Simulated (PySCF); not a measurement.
# C₃H₇FSi: NMR shifts at several levels of theory

Aim: compute the NMR shifts of C₃H₇FSi (`C=CC[SiH2]F`) at several levels, and see how far they spread and what each costs.

The runs use PySCF 2.14.0, with density-fitted response routines of our own; the level of theory stands in each step. All values are computed, except where a source is named. Atoms are numbered from 0 throughout.

### Step 1. Starting geometry

12 atoms, charge 0, multiplicity 1; geometry from: GFN2-xTB. The atoms were then displaced at random by about 0.01 Å, so the start is not that level's minimum.

Bonds of the start (Å): C0–C1 1.33, C1–C2 1.50, C2–Si3 1.87, Si3–F4 1.65, C0–H5 1.07, C0–H6 1.08, C1–H7 1.09, C2–H8 1.11, C2–H9 1.08, Si3–H10 1.44, Si3–H11 1.47.

### Step 2. Geometry optimisation at PBE0-D3(BJ)/def2-SVP

Job settings and geometry (Å):

```
{"job": {"xc": "PBE0", "basis": "def2-SVP", "d3": "d3bj", "grid": 1, "shake": 0.01, "kind": "geom"}, "charge": 0, "multiplicity": 1}
C      2.024980    -0.007990    -0.551710
C      1.062240    -0.025210     0.372030
C     -0.267960    -0.704400     0.215990
Si    -1.649060     0.540210     0.057190
F     -3.035060    -0.343320    -0.083450
H      1.872870    -0.469800    -1.508740
H      2.946610     0.532820    -0.408510
H      1.238620     0.487610     1.315060
H     -0.429700    -1.331730     1.115360
H     -0.230850    -1.354750    -0.642350
H     -1.619290     1.311270    -1.158520
H     -1.873700     1.337020     1.268630
```

Launch:

```bash
$ OMP_NUM_THREADS=1 python probes_run.py task.json out
```

This one command runs all jobs of the session in turn.

Output:

```text
step   0  E = -507.28124654  max force = 0.028471
step   1  E = -507.28487707  max force = 0.016480
step   2  E = -507.28649924  max force = 0.003046
step   3  E = -507.28655963  max force = 0.002288
step   4  E = -507.28665119  max force = 0.001190
step   5  E = -507.28668868  max force = 0.000838
step   6  E = -507.28673552  max force = 0.000542
step   7  E = -507.28680191  max force = 0.000726
step   8  E = -507.28681483  max force = 0.000854
step   9  E = -507.28682258  max force = 0.000601
step  10  E = -507.28684072  max force = 0.000557
step  11  E = -507.28685422  max force = 0.000467
step  12  E = -507.28686175  max force = 0.000447
optimisation converged
```

It took 51 s on 1 thread of Arm Neoverse V1, shared host; peak memory 0.45 GiB.

Step by step:

| step | energy from step 0 (eV) | largest force component (eV/Å) |
| --- | --- | --- |
| 0 | 0.0000 | 1.4640 |
| 1 | -0.0988 | 0.8474 |
| 2 | -0.1429 | 0.1566 |
| 3 | -0.1446 | 0.1177 |
| 4 | -0.1471 | 0.0612 |
| 5 | -0.1481 | 0.0431 |
| 6 | -0.1494 | 0.0279 |
| 7 | -0.1512 | 0.0373 |
| 8 | -0.1515 | 0.0439 |
| 9 | -0.1517 | 0.0309 |
| 10 | -0.1522 | 0.0286 |
| 11 | -0.1526 | 0.0240 |
| 12 | -0.1528 | 0.0230 |

Distances of close pairs at the start and the end, largest changes first:

| bond | before (Å) | after (Å) | change (Å) |
| --- | --- | --- | --- |
| Si3–H10 | 1.440 | 1.489 | +0.049 |
| C2–H9 | 1.078 | 1.102 | +0.025 |
| Si3–H11 | 1.467 | 1.490 | +0.023 |
| C0–H5 | 1.073 | 1.095 | +0.022 |
| Si3–F4 | 1.650 | 1.630 | -0.020 |
| C0–H6 | 1.078 | 1.093 | +0.014 |
| C2–Si3 | 1.866 | 1.876 | +0.010 |
| C1–H7 | 1.088 | 1.097 | +0.009 |

The final coordinates are the input of the step that follows.

| at the end point | value |
| --- | --- |
| point group (found at 0.08 Å tolerance) | C1 |
| rotational constants (GHz, main isotopes) | 12.459, 1.777, 1.699 |
| dipole moment (D) | 1.52 |

### Step 3. Shielding tensors: PBE0/pcSseg-2

Job settings and geometry (Å):

```
{"job": {"kind": "nmr", "xc": "PBE0", "basis": "pcSseg-2", "pop": false}, "charge": 0, "multiplicity": 1}
C      2.154003     0.409069    -0.256777
C      1.380214     0.011532     0.757601
C      0.155886    -0.838056     0.630582
Si    -1.316697     0.298742     0.387333
F     -2.696383    -0.569042     0.413500
H      1.965630     0.083026    -1.285185
H      3.011109     1.066351    -0.092550
H      1.613415     0.374566     1.766285
H     -0.008539    -1.457729     1.526777
H      0.216367    -1.515431    -0.236954
H     -1.226242     0.970539    -0.938705
H     -1.388979     1.305087     1.484253
```

Level: GIAO PBE0/pcSseg-2 NMR shielding, non-relativistic, gas phase.

Output:

```text
coarse grid: 10312 points
cycle   1  E = -507.5700810593  dE =  2.406e-01  |g| = 6.221e-01  |ddm| = 2.345e+00
cycle   2  E = -507.5012539493  dE =  6.883e-02  |g| = 9.269e-01  |ddm| = 9.740e-01
cycle   3  E = -507.6396451534  dE = -1.384e-01  |g| = 8.693e-02  |ddm| = 6.045e-01
cycle   4  E = -507.6409687594  dE = -1.324e-03  |g| = 3.003e-02  |ddm| = 7.132e-02
cycle   5  E = -507.6411798790  dE = -2.111e-04  |g| = 5.636e-03  |ddm| = 2.593e-02
cycle   6  E = -507.6411847512  dE = -4.872e-06  |g| = 3.154e-03  |ddm| = 5.197e-03
final grid: 94760 points
cycle   7  E = -507.6448703207  dE = -6.335e-05  |g| = 8.353e-03  |ddm| = 3.919e-02
cycle   8  E = -507.6448434828  dE =  2.684e-05  |g| = 1.311e-02  |ddm| = 1.400e-02
cycle   9  E = -507.6448878138  dE = -4.433e-05  |g| = 1.444e-03  |ddm| = 8.709e-03
cycle  10  E = -507.6448883181  dE = -5.042e-07  |g| = 2.552e-04  |ddm| = 1.121e-03
cycle  11  E = -507.6448883332  dE = -1.513e-08  |g| = 5.595e-05  |ddm| = 2.062e-04
cycle  12  E = -507.6448883336  dE = -3.886e-10  |g| = 2.542e-05  |ddm| = 4.618e-05
converged SCF energy = -507.6448883336

GIAO shielding tensors (ppm)
atom      isotropic    diamagn.    paramagn.     s11        s22        s33       span
  0 C       55.772     253.305    -197.533    -63.170     75.225    155.261    218.431
  1 C       44.529     255.266    -210.737    -79.178     52.883    159.882    239.060
  2 C      161.215     246.579     -85.364    137.262    155.618    190.766     53.505
  3 Si     346.813     876.104    -529.291    310.290    327.340    402.809     92.519
  4 F      372.040     466.501     -94.460    345.040    370.020    401.060     56.020
  5 H       25.904      32.080      -6.177     22.294     25.365     30.053      7.760
  6 H       25.823      29.325      -3.502     22.873     25.037     29.560      6.688
  7 H       25.225      30.627      -5.402     23.058     25.069     27.547      4.489
  8 H       29.260      29.874      -0.613     25.796     27.701     34.283      8.486
  9 H       29.052      31.358      -2.306     25.805     27.972     33.380      7.575
 10 H       26.514      29.957      -3.442     23.636     25.752     30.154      6.518
 11 H       26.442      29.135      -2.693     23.375     25.520     30.433      7.058
```

Wall time 32 s (1 thread of Arm Neoverse V1, shared host); peak memory 1.1 GiB.

Shifts follow as δ = σ(reference) − σ, with reference shieldings (ppm) from runs at the same level and on the same kind of geometry: 1H TMS 31.25, 13C TMS 184.1, 29Si TMS 341.3, 19F CFCl3 175.8. The references are single molecules in the gas phase, so shifts against H2O, NH3, PH3, H3PO4 or CFCl3 are not on the usual liquid scales and can be off by tens of ppm. Atoms listed in one row are averaged.

| atoms | environment | σ (ppm) | δ (ppm) |
| --- | --- | --- | --- |
| C1 | alkene CH | 44.5 | 139.6 |
| C0 | terminal =CH2 carbon | 55.8 | 128.4 |
| C2 | allylic sp3 CH2 bonded to Si | 161.2 | 22.9 |
| H7 | hydrogen on an alkene CH | 25.22 | 6.02 |
| H6 | hydrogen on a terminal =CH2 carbon | 25.82 | 5.42 |
| H5 | hydrogen on a terminal =CH2 carbon | 25.90 | 5.34 |
| H10, H11 | hydrogen on a silicon bonded to C, F | 26.48 | 4.77 |
| H8, H9 | hydrogen on an allylic sp3 CH2 bonded to Si | 29.16 | 2.09 |
| Si3 | silicon bonded to C, F, 2 H | 346.8 | -5.5 |
| F4 | fluorine bonded to Si | 372.0 | -196.2 |

### Step 4. NMR shieldings: mPW1PW91/pcSseg-2

Settings changed since step 3:

```diff
@@ -1,2 +1,2 @@
-{"job": {"kind": "nmr", "xc": "PBE0", "basis": "pcSseg-2", "pop": false}, "charge": 0, "multiplicity": 1}
+{"job": {"kind": "nmr", "xc": "mPW1PW91", "basis": "pcSseg-2", "pop": false}, "charge": 0, "multiplicity": 1}
 C      2.154003     0.409069    -0.256777
```

With the program's defaults for keys left out, this is: GIAO mPW1PW91/pcSseg-2 NMR shielding, non-relativistic, gas phase.

Output:

```text
coarse grid: 10312 points
cycle   1  E = -507.8945249589  dE =  2.402e-01  |g| = 6.356e-01  |ddm| = 2.337e+00
cycle   2  E = -507.8226913306  dE =  7.183e-02  |g| = 9.488e-01  |ddm| = 9.851e-01
cycle   3  E = -507.9665829606  dE = -1.439e-01  |g| = 8.830e-02  |ddm| = 6.164e-01
cycle   4  E = -507.9679661382  dE = -1.383e-03  |g| = 3.021e-02  |ddm| = 7.260e-02
cycle   5  E = -507.9681808819  dE = -2.147e-04  |g| = 5.669e-03  |ddm| = 2.616e-02
cycle   6  E = -507.9681858978  dE = -5.016e-06  |g| = 3.174e-03  |ddm| = 5.231e-03
cycle   7  E = -507.9681884452  dE = -2.547e-06  |g| = 3.663e-04  |ddm| = 2.191e-03
final grid: 94760 points
cycle   8  E = -507.9708615803  dE = -6.491e-05  |g| = 4.484e-03  |ddm| = 3.547e-02
cycle   9  E = -507.9708603561  dE =  1.224e-06  |g| = 4.951e-03  |ddm| = 6.973e-03
cycle  10  E = -507.9708666289  dE = -6.273e-06  |g| = 2.426e-04  |ddm| = 3.812e-03
cycle  11  E = -507.9708666309  dE = -1.919e-09  |g| = 2.126e-04  |ddm| = 2.692e-04
cycle  12  E = -507.9708666408  dE = -9.955e-09  |g| = 5.337e-05  |ddm| = 1.493e-04
cycle  13  E = -507.9708666415  dE = -6.929e-10  |g| = 1.065e-05  |ddm| = 4.646e-05
converged SCF energy = -507.9708666415

GIAO shielding tensors (ppm)
atom      isotropic    diamagn.    paramagn.     s11        s22        s33       span
  0 C       55.178     253.428    -198.250    -64.125     74.832    154.828    218.953
  1 C       43.832     255.038    -211.206    -80.208     52.412    159.292    239.500
  2 C      160.712     246.607     -85.895    136.892    155.236    190.007     53.116
  3 Si     346.381     876.265    -529.884    310.416    327.702    401.026     90.609
  4 F      372.365     466.619     -94.253    345.791    370.384    400.919     55.128
  5 H       25.969      32.108      -6.139     22.369     25.414     30.124      7.755
  6 H       25.890      29.282      -3.393     22.950     25.107     29.612      6.662
  7 H       25.296      30.666      -5.370     23.141     25.122     27.625      4.484
  8 H       29.325      29.861      -0.536     25.874     27.773     34.327      8.452
  9 H       29.111      31.381      -2.271     25.866     28.051     33.415      7.549
 10 H       26.595      30.062      -3.467     23.712     25.836     30.237      6.525
 11 H       26.527      29.213      -2.687     23.458     25.606     30.516      7.058
```

Run time: 32 s. Hardware: 1 thread of Arm Neoverse V1, shared host; peak memory 1.1 GiB.

In short: δ C1 139.7, C0 128.3, C2 22.8, Si3 -6.4, H7 6.00, H6 5.40 ppm.

### Step 5. Shielding tensors: WP04/pcSseg-2

Settings changed since step 4:

```diff
@@ -1,2 +1,2 @@
-{"job": {"kind": "nmr", "xc": "mPW1PW91", "basis": "pcSseg-2", "pop": false}, "charge": 0, "multiplicity": 1}
+{"job": {"kind": "nmr", "xc": "WP04", "basis": "pcSseg-2", "pop": false}, "charge": 0, "multiplicity": 1}
 C      2.154003     0.409069    -0.256777
```

Level: GIAO WP04/pcSseg-2 NMR shielding, non-relativistic, gas phase.

Output:

```text
coarse grid: 10312 points
cycle   1  E = -515.8835859652  dE =  2.157e-01  |g| = 1.003e+00  |ddm| = 2.318e+00
cycle   2  E = -515.5893652960  dE =  2.942e-01  |g| = 1.674e+00  |ddm| = 1.594e+00
cycle   3  E = -516.0529038796  dE = -4.635e-01  |g| = 1.894e-01  |ddm| = 1.144e+00
cycle   4  E = -516.0590321773  dE = -6.128e-03  |g| = 6.882e-02  |ddm| = 1.547e-01
cycle   5  E = -516.0601809958  dE = -1.149e-03  |g| = 1.080e-02  |ddm| = 5.331e-02
cycle   6  E = -516.0601916338  dE = -1.064e-05  |g| = 7.412e-03  |ddm| = 1.093e-02
cycle   7  E = -516.0602049743  dE = -1.334e-05  |g| = 1.771e-03  |ddm| = 5.140e-03
cycle   8  E = -516.0602057008  dE = -7.265e-07  |g| = 4.232e-04  |ddm| = 1.573e-03
final grid: 94760 points
cycle   9  E = -516.0665010156  dE = -1.116e-04  |g| = 6.605e-03  |ddm| = 5.156e-02
cycle  10  E = -516.0664939644  dE =  7.051e-06  |g| = 8.165e-03  |ddm| = 1.029e-02
cycle  11  E = -516.0665113632  dE = -1.740e-05  |g| = 1.375e-03  |ddm| = 6.255e-03
cycle  12  E = -516.0665116840  dE = -3.208e-07  |g| = 7.273e-04  |ddm| = 1.175e-03
cycle  13  E = -516.0665118165  dE = -1.325e-07  |g| = 1.379e-04  |ddm| = 5.225e-04
cycle  14  E = -516.0665118203  dE = -3.808e-09  |g| = 4.746e-05  |ddm| = 1.276e-04
cycle  15  E = -516.0665118206  dE = -3.306e-10  |g| = 9.221e-06  |ddm| = 2.363e-05
converged SCF energy = -516.0665118206

GIAO shielding tensors (ppm)
atom      isotropic    diamagn.    paramagn.     s11        s22        s33       span
  0 C       45.647     253.947    -208.300    -73.405     65.566    144.780    218.185
  1 C       33.228     254.512    -221.284    -89.559     42.476    146.766    236.324
  2 C      149.592     246.395     -96.803    127.099    145.023    176.655     49.556
  3 Si     346.711     878.451    -531.740    317.963    335.321    386.850     68.887
  4 F      376.141     470.303     -94.163    350.996    373.718    403.707     52.711
  5 H       26.561      32.901      -6.340     23.134     25.934     30.614      7.480
  6 H       26.468      29.533      -3.065     23.723     25.703     29.978      6.255
  7 H       25.954      30.705      -4.751     23.925     25.624     28.312      4.386
  8 H       29.783      29.988      -0.206     26.552     28.419     34.377      7.826
  9 H       29.593      32.198      -2.605     26.486     28.742     33.552      7.066
 10 H       27.535      31.280      -3.745     24.661     26.744     31.201      6.541
 11 H       27.486      30.069      -2.583     24.453     26.535     31.471      7.018
```

It took 34 s on 1 thread of Arm Neoverse V1, shared host; peak memory 1.1 GiB.

Key values: δ C1 138.9, C0 126.5, C2 22.5, Si3 -18.7, H7 5.66, H6 5.14 ppm.

### Step 6. Nuclear shieldings: B97-2/pcSseg-2

Settings changed since step 5:

```diff
@@ -1,2 +1,2 @@
-{"job": {"kind": "nmr", "xc": "WP04", "basis": "pcSseg-2", "pop": false}, "charge": 0, "multiplicity": 1}
+{"job": {"kind": "nmr", "xc": "B97-2", "basis": "pcSseg-2", "pop": false}, "charge": 0, "multiplicity": 1}
 C      2.154003     0.409069    -0.256777
```

Level: GIAO B97-2/pcSseg-2 NMR shielding, non-relativistic, gas phase.

Output:

```text
coarse grid: 10312 points
cycle   1  E = -507.8736168771  dE =  2.265e-01  |g| = 6.574e-01  |ddm| = 2.353e+00
cycle   2  E = -507.7834328621  dE =  9.018e-02  |g| = 1.017e+00  |ddm| = 1.058e+00
cycle   3  E = -507.9505161387  dE = -1.671e-01  |g| = 9.424e-02  |ddm| = 6.854e-01
cycle   4  E = -507.9521627504  dE = -1.647e-03  |g| = 3.229e-02  |ddm| = 7.968e-02
cycle   5  E = -507.9524101778  dE = -2.474e-04  |g| = 6.256e-03  |ddm| = 2.746e-02
cycle   6  E = -507.9524161478  dE = -5.970e-06  |g| = 3.729e-03  |ddm| = 5.963e-03
cycle   7  E = -507.9524197131  dE = -3.565e-06  |g| = 4.794e-04  |ddm| = 2.630e-03
final grid: 94760 points
cycle   8  E = -507.9518675461  dE = -8.091e-05  |g| = 8.696e-03  |ddm| = 4.774e-02
cycle   9  E = -507.9518554965  dE =  1.205e-05  |g| = 1.236e-02  |ddm| = 1.009e-02
cycle  10  E = -507.9518772375  dE = -2.174e-05  |g| = 9.416e-04  |ddm| = 6.372e-03
cycle  11  E = -507.9518773359  dE = -9.849e-08  |g| = 3.273e-04  |ddm| = 6.437e-04
cycle  12  E = -507.9518773618  dE = -2.585e-08  |g| = 1.099e-04  |ddm| = 2.810e-04
cycle  13  E = -507.9518773643  dE = -2.464e-09  |g| = 4.716e-05  |ddm| = 8.833e-05
cycle  14  E = -507.9518773648  dE = -5.743e-10  |g| = 2.571e-06  |ddm| = 3.315e-05
converged SCF energy = -507.9518773648

GIAO shielding tensors (ppm)
atom      isotropic    diamagn.    paramagn.     s11        s22        s33       span
  0 C       58.337     253.652    -195.315    -57.551     77.912    154.650    212.200
  1 C       46.786     255.472    -208.686    -73.687     55.391    158.653    232.340
  2 C      160.927     246.755     -85.828    137.821    155.293    189.667     51.846
  3 Si     356.291     876.435    -520.144    321.593    338.838    408.442     86.849
  4 F      373.630     466.941     -93.311    347.336    371.860    401.694     54.358
  5 H       26.078      32.306      -6.227     22.545     25.522     30.169      7.624
  6 H       25.997      29.316      -3.319     23.080     25.204     29.709      6.629
  7 H       25.398      30.705      -5.306     23.273     25.272     27.651      4.378
  8 H       29.400      29.860      -0.459     25.968     27.881     34.352      8.384
  9 H       29.199      31.526      -2.327     25.971     28.166     33.459      7.488
 10 H       26.735      30.308      -3.573     23.859     25.971     30.376      6.517
 11 H       26.666      29.397      -2.731     23.605     25.741     30.652      7.047
```

Wall time 33 s (1 thread of Arm Neoverse V1, shared host); peak memory 1.1 GiB.

Key values: δ C1 136.7, C0 125.1, C2 22.5, Si3 -8.7, H7 5.96, H6 5.36 ppm.

### Step 7. NMR shieldings: BHandHLYP/pcSseg-2

Settings changed since step 6:

```diff
@@ -1,2 +1,2 @@
-{"job": {"kind": "nmr", "xc": "B97-2", "basis": "pcSseg-2", "pop": false}, "charge": 0, "multiplicity": 1}
+{"job": {"kind": "nmr", "xc": "BHandHLYP", "basis": "pcSseg-2", "pop": false}, "charge": 0, "multiplicity": 1}
 C      2.154003     0.409069    -0.256777
```

Level: GIAO BHandHLYP/pcSseg-2 NMR shielding, non-relativistic, gas phase.

Output:

```text
coarse grid: 10312 points
cycle   1  E = -507.8336953914  dE =  2.947e-01  |g| = 5.812e-01  |ddm| = 2.303e+00
cycle   2  E = -507.8313523176  dE =  2.343e-03  |g| = 6.674e-01  |ddm| = 7.034e-01
cycle   3  E = -507.8968511172  dE = -6.550e-02  |g| = 5.078e-02  |ddm| = 3.532e-01
cycle   4  E = -507.8972566907  dE = -4.056e-04  |g| = 2.596e-02  |ddm| = 4.750e-02
cycle   5  E = -507.8974189144  dE = -1.622e-04  |g| = 3.803e-03  |ddm| = 2.411e-02
cycle   6  E = -507.8974221018  dE = -3.187e-06  |g| = 1.377e-03  |ddm| = 3.136e-03
final grid: 94760 points
cycle   7  E = -507.9014292781  dE = -2.616e-05  |g| = 2.864e-03  |ddm| = 2.623e-02
cycle   8  E = -507.9014291063  dE =  1.718e-07  |g| = 2.918e-03  |ddm| = 4.179e-03
cycle   9  E = -507.9014312383  dE = -2.132e-06  |g| = 3.729e-04  |ddm| = 2.085e-03
cycle  10  E = -507.9014312655  dE = -2.727e-08  |g| = 1.466e-04  |ddm| = 3.186e-04
cycle  11  E = -507.9014312708  dE = -5.222e-09  |g| = 2.073e-05  |ddm| = 1.133e-04
cycle  12  E = -507.9014312708  dE = -8.970e-11  |g| = 3.897e-06  |ddm| = 2.047e-05
converged SCF energy = -507.9014312708

GIAO shielding tensors (ppm)
atom      isotropic    diamagn.    paramagn.     s11        s22        s33       span
  0 C       56.219     252.188    -195.969    -68.591     81.182    156.066    224.657
  1 C       42.981     253.652    -210.672    -87.910     55.750    161.102    249.011
  2 C      163.339     244.380     -81.042    141.962    156.644    191.409     49.447
  3 Si     357.149     874.628    -517.479    323.999    341.787    405.659     81.660
  4 F      379.660     467.687     -88.027    355.062    377.855    406.063     51.001
  5 H       26.169      32.166      -5.998     22.600     25.408     30.498      7.898
  6 H       26.101      29.660      -3.559     23.112     25.125     30.066      6.954
  7 H       25.498      30.804      -5.307     23.247     25.306     27.940      4.693
  8 H       29.638      30.144      -0.505     26.092     28.022     34.801      8.709
  9 H       29.406      31.424      -2.018     26.029     28.374     33.815      7.786
 10 H       26.974      29.969      -2.995     24.050     26.158     30.713      6.663
 11 H       26.913      29.190      -2.277     23.799     25.923     31.018      7.219
```

It took 31 s on 1 thread of Arm Neoverse V1, shared host; peak memory 1.1 GiB.

Key values: δ C1 141.3, C0 128.0, C2 20.9, Si3 -11.4, H7 5.95, H6 5.35 ppm.

### Step 8. Nuclear shieldings: CAM-B3LYP/pcSseg-2

Settings changed since step 7:

```diff
@@ -1,2 +1,2 @@
-{"job": {"kind": "nmr", "xc": "BHandHLYP", "basis": "pcSseg-2", "pop": false}, "charge": 0, "multiplicity": 1}
+{"job": {"kind": "nmr", "xc": "CAM-B3LYP", "basis": "pcSseg-2", "pop": false}, "charge": 0, "multiplicity": 1}
 C      2.154003     0.409069    -0.256777
```

Method: GIAO CAM-B3LYP/pcSseg-2 NMR shielding, non-relativistic, gas phase.

Output:

```text
coarse grid: 10312 points
cycle   1  E = -507.8586891148  dE =  2.910e-01  |g| = 6.175e-01  |ddm| = 2.302e+00
cycle   2  E = -507.8306649840  dE =  2.802e-02  |g| = 8.172e-01  |ddm| = 7.933e-01
cycle   3  E = -507.9263757781  dE = -9.571e-02  |g| = 6.285e-02  |ddm| = 4.246e-01
cycle   4  E = -507.9270589437  dE = -6.832e-04  |g| = 2.670e-02  |ddm| = 5.580e-02
cycle   5  E = -507.9272276550  dE = -1.687e-04  |g| = 3.777e-03  |ddm| = 2.609e-02
cycle   6  E = -507.9272308867  dE = -3.232e-06  |g| = 1.179e-03  |ddm| = 3.310e-03
final grid: 94760 points
cycle   7  E = -507.9325844283  dE = -4.544e-05  |g| = 3.455e-03  |ddm| = 2.796e-02
cycle   8  E = -507.9325845276  dE = -9.929e-08  |g| = 3.273e-03  |ddm| = 4.742e-03
cycle   9  E = -507.9325871342  dE = -2.607e-06  |g| = 5.130e-04  |ddm| = 2.370e-03
cycle  10  E = -507.9325871810  dE = -4.683e-08  |g| = 2.256e-04  |ddm| = 4.135e-04
cycle  11  E = -507.9325871923  dE = -1.123e-08  |g| = 3.328e-05  |ddm| = 1.558e-04
cycle  12  E = -507.9325871924  dE = -1.864e-10  |g| = 7.136e-06  |ddm| = 2.728e-05
converged SCF energy = -507.9325871924

GIAO shielding tensors (ppm)
atom      isotropic    diamagn.    paramagn.     s11        s22        s33       span
  0 C       52.678     251.635    -198.958    -70.665     74.758    153.940    224.604
  1 C       39.208     253.275    -214.067    -90.589     49.269    158.944    249.533
  2 C      159.978     244.035     -84.058    137.040    153.412    189.481     52.442
  3 Si     335.483     875.238    -539.755    296.960    315.802    393.686     96.726
  4 F      373.169     467.006     -93.837    347.374    370.934    401.200     53.826
  5 H       26.009      31.829      -5.820     22.400     25.437     30.190      7.790
  6 H       25.944      29.776      -3.832     22.989     25.126     29.717      6.729
  7 H       25.316      30.739      -5.423     23.165     25.058     27.726      4.561
  8 H       29.453      30.284      -0.830     26.042     27.949     34.369      8.327
  9 H       29.248      31.307      -2.059     26.014     28.260     33.470      7.456
 10 H       26.670      29.634      -2.965     23.807     25.923     30.279      6.472
 11 H       26.598      28.956      -2.358     23.544     25.682     30.568      7.024
```

Wall time 45 s (1 thread of Arm Neoverse V1, shared host); peak memory 1.3 GiB.

Key values: δ C1 143.3, C0 129.9, C2 22.6, Si3 -6.5, H7 6.02, H6 5.39 ppm.

[end of part 1 of 2]
